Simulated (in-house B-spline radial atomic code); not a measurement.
**Am⁹⁺: excited configurations in jj coupling**

Aim: the energies of several excited configurations of Am⁹⁺ above a reference configuration, each from its own self-consistent run.

The numbers are computed with in-house B-spline radial atomic code version 1 (Dirac-Hartree-Fock, average of configuration, Fermi nucleus, basis-set limit), except any that are marked as measured or tabulated.

### Step 1. What is computed

```
element       : americium (Z = 95)
charge        : +9
electrons     : 86
configuration : 1s2 2s2 2p6 3s2 3p6 3d10 4s2 4p6 4d10 4f14 5s2 5p6 5d10 5f-3 6s2 6p-2 6p+1
Hamiltonian   : Dirac-Coulomb
nucleus       : Fermi, rms radius 5.905 fm
```

In configurations, a minus sign after the shell means j = l − 1/2 and a plus sign j = l + 1/2; the count of electrons follows.

Settings of the run:

```ini
Z = 95
electrons = 86.0
configuration = 1s2 2s2 2p6 3s2 3p6 3d10 4s2 4p6 4d10 4f14 5s2 5p6 5d10 5f-3 6s2 6p-2 6p+1
hamiltonian = dirac
method = hf
spin_polarised = False
nucleus = fermi
rms_radius = 5.9048
mass_number = 243
atomic_mass = 243.061379889
speed_of_light = 137.035999084
```

This reference run was done before. Its total energy is -30463.179060 hartree, and its levels are (the highest eight at most):

| orbital | occupation | energy (eV) | <r> (bohr) |
| --- | --- | --- | --- |
| 5p1/2 | 2 | -448.19 | 0.6509 |
| 5p3/2 | 4 | -375.97 | 0.7244 |
| 5d3/2 | 4 | -266.80 | 0.7969 |
| 5d5/2 | 6 | -251.41 | 0.8180 |
| 6s1/2 | 2 | -177.57 | 1.284 |
| 6p1/2 | 2 | -153.28 | 1.372 |
| 6p3/2 | 1 | -136.53 | 1.518 |
| 5f5/2 | 3 | -135.91 | 1.041 |

### Step 2. Run with 1s2 2s2 2p6 3s2 3p6 3d10 4s2 4p6 4d10 4f14 5s2 5p6 5d-4 5d+5 5f-2 5f+1 6s2 6p-1 6p+2 9s1

Settings of the run:

```ini
Z = 95
electrons = 86.0
configuration = 1s2 2s2 2p6 3s2 3p6 3d10 4s2 4p6 4d10 4f14 5s2 5p6 5d-4 5d+5 5f-2 5f+1 6s2 6p-1 6p+2 9s1
hamiltonian = dirac
method = hf
spin_polarised = False
nucleus = fermi
rms_radius = 5.9048
mass_number = 243
atomic_mass = 243.061379889
speed_of_light = 137.035999084
```

From the run's result record (rounded, not every field):

```text
status: converged
iterations: 9
energy [hartree]: {"total": -30454.6865084, "kinetic": 37892.8626116, "nuclear": -78677.9868939, "coulomb": 10815.9129837, "exact_exchange": -485.475209767}
breit [hartree]: {"gaunt": 47.27335, "retardation": -4.966122, "frequency_dependence": -1.17549}
qed [hartree]: {"self_energy": 39.00864, "uehling": -10.21825, "wichmann_kroll": 0.5640972}
total_with_corrections [hartree]: -30384.1617808
orbitals [hartree, bohr; first row names the columns]:
  - ["name", "occ", "eps", "<r>"]
  - ["1s1/2", 2.0, -4632.9087, 0.013016]
  - ["2s1/2", 2.0, -887.88298, 0.053773]
  - ["2p1/2", 2.0, -856.41635, 0.043395]
  - ["2p3/2", 4.0, -691.06896, 0.054003]
  - ["3s1/2", 2.0, -234.03912, 0.14007]
  - ["3p1/2", 2.0, -219.71808, 0.13146]
  - ["3p3/2", 4.0, -180.91238, 0.15041]
  - ["3d3/2", 4.0, -158.5279, 0.12966]
  - ["3d5/2", 6.0, -150.83614, 0.13521]
  - ["4s1/2", 2.0, -66.757884, 0.30349]
  - ["4p1/2", 2.0, -60.191071, 0.30144]
  - ["4p3/2", 4.0, -49.767624, 0.33725]
  - ["4d3/2", 4.0, -39.336473, 0.33281]
  - ["4d5/2", 6.0, -37.408435, 0.34393]
  - ["4f5/2", 6.0, -23.663, 0.3301]
  - ["4f7/2", 8.0, -23.134481, 0.33533]
  - ["5s1/2", 2.0, -19.904698, 0.62615]
  - ["5p1/2", 2.0, -17.211037, 0.64911]
  - ["5p3/2", 4.0, -14.5273, 0.72013]
  - ["5d3/2", 4.0, -10.468838, 0.78687]
  - ["5d5/2", 5.0, -9.9861167, 0.80996]
  - ["5f5/2", 2.0, -5.6114187, 1.0033]
  - ["5f7/2", 1.0, -5.4919234, 1.0218]
  - ["6s1/2", 2.0, -7.0426953, 1.2603]
  - ["6p1/2", 1.0, -6.1532845, 1.3385]
  - ["6p3/2", 2.0, -5.4615386, 1.4761]
  - ["9s1/2", 1.0, -1.4226095, 5.3225]
sum_r [bohr^k]: {"-1": 828.3832, "1": 41.31811, "2": 60.37387}
energy_minus_base [hartree]: 8.49255208
energy_minus_base_with_corrections [hartree]: 8.48510198
```

It took 1.1 s on 1 thread, shared host.

energy_minus_base is the energy less that of the reference run.

### Step 3. 1s2 2s2 2p6 3s2 3p6 3d10 4s2 4p6 4d10 4f14 5s2 5p6 5d-4 5d+5 5f-3 6s2 6p-1 6p+2 8g-1

Settings of the run:

```ini
Z = 95
electrons = 86.0
configuration = 1s2 2s2 2p6 3s2 3p6 3d10 4s2 4p6 4d10 4f14 5s2 5p6 5d-4 5d+5 5f-3 6s2 6p-1 6p+2 8g-1
hamiltonian = dirac
method = hf
spin_polarised = False
nucleus = fermi
rms_radius = 5.9048
mass_number = 243
atomic_mass = 243.061379889
speed_of_light = 137.035999084
```

From the record:

```text
status: converged
iterations: 10
energy [hartree]: {"total": -30454.2461732, "kinetic": 37892.2716229, "nuclear": -78673.7163181, "coulomb": 10813.0976026, "exact_exchange": -485.899080582}
breit [hartree]: {"gaunt": 47.27436, "retardation": -4.965991, "frequency_dependence": -1.17548}
qed [hartree]: {"self_energy": 39.0074, "uehling": -10.21798, "wichmann_kroll": 0.5640832}
total_with_corrections [hartree]: -30383.7212787
orbitals [hartree, bohr; first row names the columns]:
  - ["name", "occ", "eps", "<r>"]
  - ["1s1/2", 2.0, -4632.9499, 0.013016]
  - ["2s1/2", 2.0, -887.92105, 0.053773]
  - ["2p1/2", 2.0, -856.45534, 0.043395]
  - ["2p3/2", 4.0, -691.10719, 0.054003]
  - ["3s1/2", 2.0, -234.07544, 0.14007]
  - ["3p1/2", 2.0, -219.7605, 0.13146]
  - ["3p3/2", 4.0, -180.94572, 0.15041]
  - ["3d3/2", 4.0, -158.5753, 0.12966]
  - ["3d5/2", 6.0, -150.86559, 0.13521]
  - ["4s1/2", 2.0, -66.793262, 0.30349]
  - ["4p1/2", 2.0, -60.229766, 0.30143]
  - ["4p3/2", 4.0, -49.802419, 0.33724]
  - ["4d3/2", 4.0, -39.376221, 0.33281]
  - ["4d5/2", 6.0, -37.441875, 0.34392]
  - ["4f5/2", 6.0, -23.714002, 0.33003]
  - ["4f7/2", 8.0, -23.159778, 0.33538]
  - ["5s1/2", 2.0, -19.939319, 0.62623]
  - ["5p1/2", 2.0, -17.269395, 0.64958]
  - ["5p3/2", 4.0, -14.550516, 0.72003]
  - ["5d3/2", 4.0, -10.563202, 0.7878]
  - ["5d5/2", 5.0, -9.9861379, 0.80976]
  - ["5f5/2", 3.0, -5.668562, 1.0035]
  - ["6s1/2", 2.0, -7.0835692, 1.2613]
  - ["6p1/2", 1.0, -6.2096154, 1.3378]
  - ["6p3/2", 2.0, -5.5008783, 1.4776]
  - ["8g7/2", 1.0, -0.85560881, 7.6506]
sum_r [bohr^k]: {"-1": 828.3382, "1": 43.63607, "2": 96.03825}
energy_minus_base [hartree]: 8.93288725
energy_minus_base_with_corrections [hartree]: 8.925604
```

It took 1.2 s on 1 thread, shared host.

### Step 4. Configuration 1s2 2s2 2p6 3s2 3p6 3d10 4s2 4p6 4d10 4f-5 4f+8 5s2 5p6 5d10 5f-2 5f+1 6s2 6p-2 6p+1 10d+1

Settings of the run:

```ini
Z = 95
electrons = 86.0
configuration = 1s2 2s2 2p6 3s2 3p6 3d10 4s2 4p6 4d10 4f-5 4f+8 5s2 5p6 5d10 5f-2 5f+1 6s2 6p-2 6p+1 10d+1
hamiltonian = dirac
method = hf
spin_polarised = False
nucleus = fermi
rms_radius = 5.9048
mass_number = 243
atomic_mass = 243.061379889
speed_of_light = 137.035999084
```

From the record:

```text
status: converged
iterations: 9
energy [hartree]: {"total": -30441.5520905, "kinetic": 37883.607239, "nuclear": -78599.6116448, "coulomb": 10758.1961876, "exact_exchange": -483.743872258}
breit [hartree]: {"gaunt": 47.28341, "retardation": -4.969543, "frequency_dependence": -1.175326}
qed [hartree]: {"self_energy": 39.01576, "uehling": -10.21958, "wichmann_kroll": 0.5641759}
total_with_corrections [hartree]: -30371.0146937
orbitals [hartree, bohr; first row names the columns]:
  - ["name", "occ", "eps", "<r>"]
  - ["1s1/2", 2.0, -4633.7621, 0.013016]
  - ["2s1/2", 2.0, -888.82768, 0.053776]
  - ["2p1/2", 2.0, -857.34096, 0.043397]
  - ["2p3/2", 4.0, -692.01843, 0.054008]
  - ["3s1/2", 2.0, -235.08521, 0.14006]
  - ["3p1/2", 2.0, -220.73719, 0.13144]
  - ["3p3/2", 4.0, -181.96273, 0.1504]
  - ["3d3/2", 4.0, -159.50414, 0.1296]
  - ["3d5/2", 6.0, -151.90288, 0.1352]
  - ["4s1/2", 2.0, -67.564931, 0.30276]
  - ["4p1/2", 2.0, -60.953494, 0.30057]
  - ["4p3/2", 4.0, -50.51007, 0.33607]
  - ["4d3/2", 4.0, -39.967128, 0.33137]
  - ["4d5/2", 6.0, -38.160297, 0.34173]
  - ["4f5/2", 5.0, -24.423705, 0.3269]
  - ["4f7/2", 8.0, -23.936824, 0.33218]
  - ["5s1/2", 2.0, -20.233488, 0.62216]
  - ["5p1/2", 2.0, -17.51315, 0.64295]
  - ["5p3/2", 4.0, -14.814421, 0.71475]
  - ["5d3/2", 4.0, -10.666718, 0.78031]
  - ["5d5/2", 6.0, -10.176627, 0.80141]
  - ["5f5/2", 2.0, -5.7382924, 0.99232]
  - ["5f7/2", 1.0, -5.6551965, 1.0011]
  - ["6s1/2", 2.0, -7.1507236, 1.2521]
  - ["6p1/2", 2.0, -6.2071836, 1.3338]
  - ["6p3/2", 1.0, -5.5631465, 1.4679]
  - ["10d5/2", 1.0, -0.82610458, 8.8379]
sum_r [bohr^k]: {"-1": 827.5582, "1": 44.91162, "2": 115.7788}
energy_minus_base [hartree]: 21.62697
energy_minus_base_with_corrections [hartree]: 21.6321891
```

Run time: 1.2 s. Hardware: 1 thread, shared host.

### Step 5. 1s2 2s2 2p6 3s2 3p6 3d10 4s2 4p6 4d10 4f14 5s2 5p6 5d10 5f+3 6s2 6p+2 6f+1

Settings of the run:

```ini
Z = 95
electrons = 86.0
configuration = 1s2 2s2 2p6 3s2 3p6 3d10 4s2 4p6 4d10 4f14 5s2 5p6 5d10 5f+3 6s2 6p+2 6f+1
hamiltonian = dirac
method = hf
spin_polarised = False
nucleus = fermi
rms_radius = 5.9048
mass_number = 243
atomic_mass = 243.061379889
speed_of_light = 137.035999084
```

From the record:

```text
status: converged
iterations: 9
energy [hartree]: {"total": -30459.2867956, "kinetic": 37894.159772, "nuclear": -78725.5784329, "coulomb": 10859.4638381, "exact_exchange": -487.331972861}
breit [hartree]: {"gaunt": 47.26049, "retardation": -4.965844, "frequency_dependence": -1.175851}
qed [hartree]: {"self_energy": 39.00514, "uehling": -10.21707, "wichmann_kroll": 0.5640279}
total_with_corrections [hartree]: -30388.7773923
orbitals [hartree, bohr; first row names the columns]:
  - ["name", "occ", "eps", "<r>"]
  - ["1s1/2", 2.0, -4632.3824, 0.013016]
  - ["2s1/2", 2.0, -887.32637, 0.053773]
  - ["2p1/2", 2.0, -855.85462, 0.043395]
  - ["2p3/2", 4.0, -690.51711, 0.054003]
  - ["3s1/2", 2.0, -233.49086, 0.14008]
  - ["3p1/2", 2.0, -219.15172, 0.13146]
  - ["3p3/2", 4.0, -180.37471, 0.15042]
  - ["3d3/2", 4.0, -157.9531, 0.12965]
  - ["3d5/2", 6.0, -150.30861, 0.13522]
  - ["4s1/2", 2.0, -66.229537, 0.30353]
  - ["4p1/2", 2.0, -59.647099, 0.30155]
  - ["4p3/2", 4.0, -49.248781, 0.33731]
  - ["4d3/2", 4.0, -38.79964, 0.3329]
  - ["4d5/2", 6.0, -36.903209, 0.34366]
  - ["4f5/2", 6.0, -23.106424, 0.33046]
  - ["4f7/2", 8.0, -22.637529, 0.3355]
  - ["5s1/2", 2.0, -19.449421, 0.6281]
  - ["5p1/2", 2.0, -16.684286, 0.65081]
  - ["5p3/2", 4.0, -14.169376, 0.72346]
  - ["5d3/2", 4.0, -9.9227463, 0.7894]
  - ["5d5/2", 6.0, -9.6524214, 0.81683]
  - ["5f7/2", 3.0, -5.1927851, 1.0322]
  - ["6s1/2", 2.0, -6.6828452, 1.2738]
  - ["6p3/2", 2.0, -5.1956468, 1.4966]
  - ["6f7/2", 1.0, -2.520947, 2.4637]
sum_r [bohr^k]: {"-1": 828.8841, "1": 38.14213, "2": 34.95462}
energy_minus_base [hartree]: 3.89226485
energy_minus_base_with_corrections [hartree]: 3.86949045
```

It took 1.1 s on 1 thread, shared host.

### Step 6. 1s2 2s2 2p6 3s2 3p6 3d10 4s2 4p6 4d10 4f-5 4f+8 5s2 5p6 5d10 5f-2 5f+1 6s2 6p+3 6g-1

Settings of the run:

```ini
Z = 95
electrons = 86.0
configuration = 1s2 2s2 2p6 3s2 3p6 3d10 4s2 4p6 4d10 4f-5 4f+8 5s2 5p6 5d10 5f-2 5f+1 6s2 6p+3 6g-1
hamiltonian = dirac
method = hf
spin_polarised = False
nucleus = fermi
rms_radius = 5.9048
mass_number = 243
atomic_mass = 243.061379889
speed_of_light = 137.035999084
```

From the record:

```text
status: converged
iterations: 10
energy [hartree]: {"total": -30440.958178, "kinetic": 37879.1244802, "nuclear": -78602.895639, "coulomb": 10766.3898848, "exact_exchange": -483.576903985}
breit [hartree]: {"gaunt": 47.27067, "retardation": -4.96941, "frequency_dependence": -1.177822}
qed [hartree]: {"self_energy": 39.01499, "uehling": -10.21852, "wichmann_kroll": 0.5641084}
total_with_corrections [hartree]: -30370.4356195
orbitals [hartree, bohr; first row names the columns]:
  - ["name", "occ", "eps", "<r>"]
  - ["1s1/2", 2.0, -4633.7068, 0.013016]
  - ["2s1/2", 2.0, -888.74638, 0.053776]
  - ["2p1/2", 2.0, -857.25031, 0.043398]
  - ["2p3/2", 4.0, -691.94065, 0.054007]
  - ["3s1/2", 2.0, -234.9968, 0.14006]
  - ["3p1/2", 2.0, -220.63675, 0.13144]
  - ["3p3/2", 4.0, -181.87805, 0.15039]
  - ["3d3/2", 4.0, -159.41306, 0.12959]
  - ["3d5/2", 6.0, -151.81499, 0.13519]
  - ["4s1/2", 2.0, -67.471986, 0.30273]
  - ["4p1/2", 2.0, -60.842188, 0.30065]
  - ["4p3/2", 4.0, -50.421633, 0.33599]
  - ["4d3/2", 4.0, -39.867083, 0.33132]
  - ["4d5/2", 6.0, -38.066712, 0.3417]
  - ["4f5/2", 5.0, -24.326438, 0.32686]
  - ["4f7/2", 8.0, -23.842294, 0.33214]
  - ["5s1/2", 2.0, -20.134796, 0.62187]
  - ["5p1/2", 2.0, -17.377225, 0.64434]
  - ["5p3/2", 4.0, -14.725259, 0.71366]
  - ["5d3/2", 4.0, -10.544698, 0.7772]
  - ["5d5/2", 6.0, -10.075367, 0.80146]
  - ["5f5/2", 2.0, -5.610494, 0.9865]
  - ["5f7/2", 1.0, -5.5508124, 1.0008]
  - ["6s1/2", 2.0, -7.002207, 1.2554]
  - ["6p3/2", 3.0, -5.4102236, 1.4691]
  - ["6g7/2", 1.0, -1.5371932, 3.6877]
sum_r [bohr^k]: {"-1": 827.5928, "1": 40.0123, "2": 45.40843}
energy_minus_base [hartree]: 22.2208825
energy_minus_base_with_corrections [hartree]: 22.2112632
```

Run time: 1.2 s. Hardware: 1 thread, shared host.

### Step 7. Energies above the reference

| net move | configuration | energy above the reference (eV) | with Breit, QED, recoil (eV) | largest <r> (bohr) |
| --- | --- | --- | --- | --- |
| 3×5f5/2, 2×6p1/2 → 3×5f7/2, 6f7/2, 6p3/2 | 1s2 2s2 2p6 3s2 3p6 3d10 4s2 4p6 4d10 4f14 5s2 5p6 5d10 5f+3 6s2 6p+2 6f+1 | 105.91 | 105.29 | 2.46 |
| 5d5/2, 5f5/2, 6p1/2 → 5f7/2, 6p3/2, 9s | 1s2 2s2 2p6 3s2 3p6 3d10 4s2 4p6 4d10 4f14 5s2 5p6 5d-4 5d+5 5f-2 5f+1 6s2 6p-1 6p+2 9s1 | 231.09 | 230.89 | 5.32 |
| 5d5/2, 6p1/2 → 6p3/2, 8g7/2 | 1s2 2s2 2p6 3s2 3p6 3d10 4s2 4p6 4d10 4f14 5s2 5p6 5d-4 5d+5 5f-3 6s2 6p-1 6p+2 8g-1 | 243.08 | 242.88 | 7.65 |
| 4f5/2, 5f5/2 → 10d5/2, 5f7/2 | 1s2 2s2 2p6 3s2 3p6 3d10 4s2 4p6 4d10 4f-5 4f+8 5s2 5p6 5d10 5f-2 5f+1 6s2 6p-2 6p+1 10d+1 | 588.50 | 588.64 | 8.84 |
| 4f5/2, 5f5/2, 2×6p1/2 → 5f7/2, 6g7/2, 2×6p3/2 | 1s2 2s2 2p6 3s2 3p6 3d10 4s2 4p6 4d10 4f-5 4f+8 5s2 5p6 5d10 5f-2 5f+1 6s2 6p+3 6g-1 | 604.66 | 604.40 | 3.69 |

What this shows: The energies run from 105.91 eV (3×5f5/2, 2×6p1/2 → 3×5f7/2, 6f7/2, 6p3/2) to 604.66 eV (4f5/2, 5f5/2, 2×6p1/2 → 5f7/2, 6g7/2, 2×6p3/2). 4 of them lie more than 2 % above the ionisation threshold that Koopmans' theorem gives (135.91 eV), where such states can decay by emitting an electron. Two partly filled shells share a symmetry and can mix in the average, which may lower the energy, for: 3×5f5/2, 2×6p1/2 → 3×5f7/2, 6f7/2, 6p3/2; 4f5/2, 5f5/2 → 10d5/2, 5f7/2; 4f5/2, 5f5/2, 2×6p1/2 → 5f7/2, 6g7/2, 2×6p3/2. These are averages over configurations, without correlation, not spectroscopic levels.
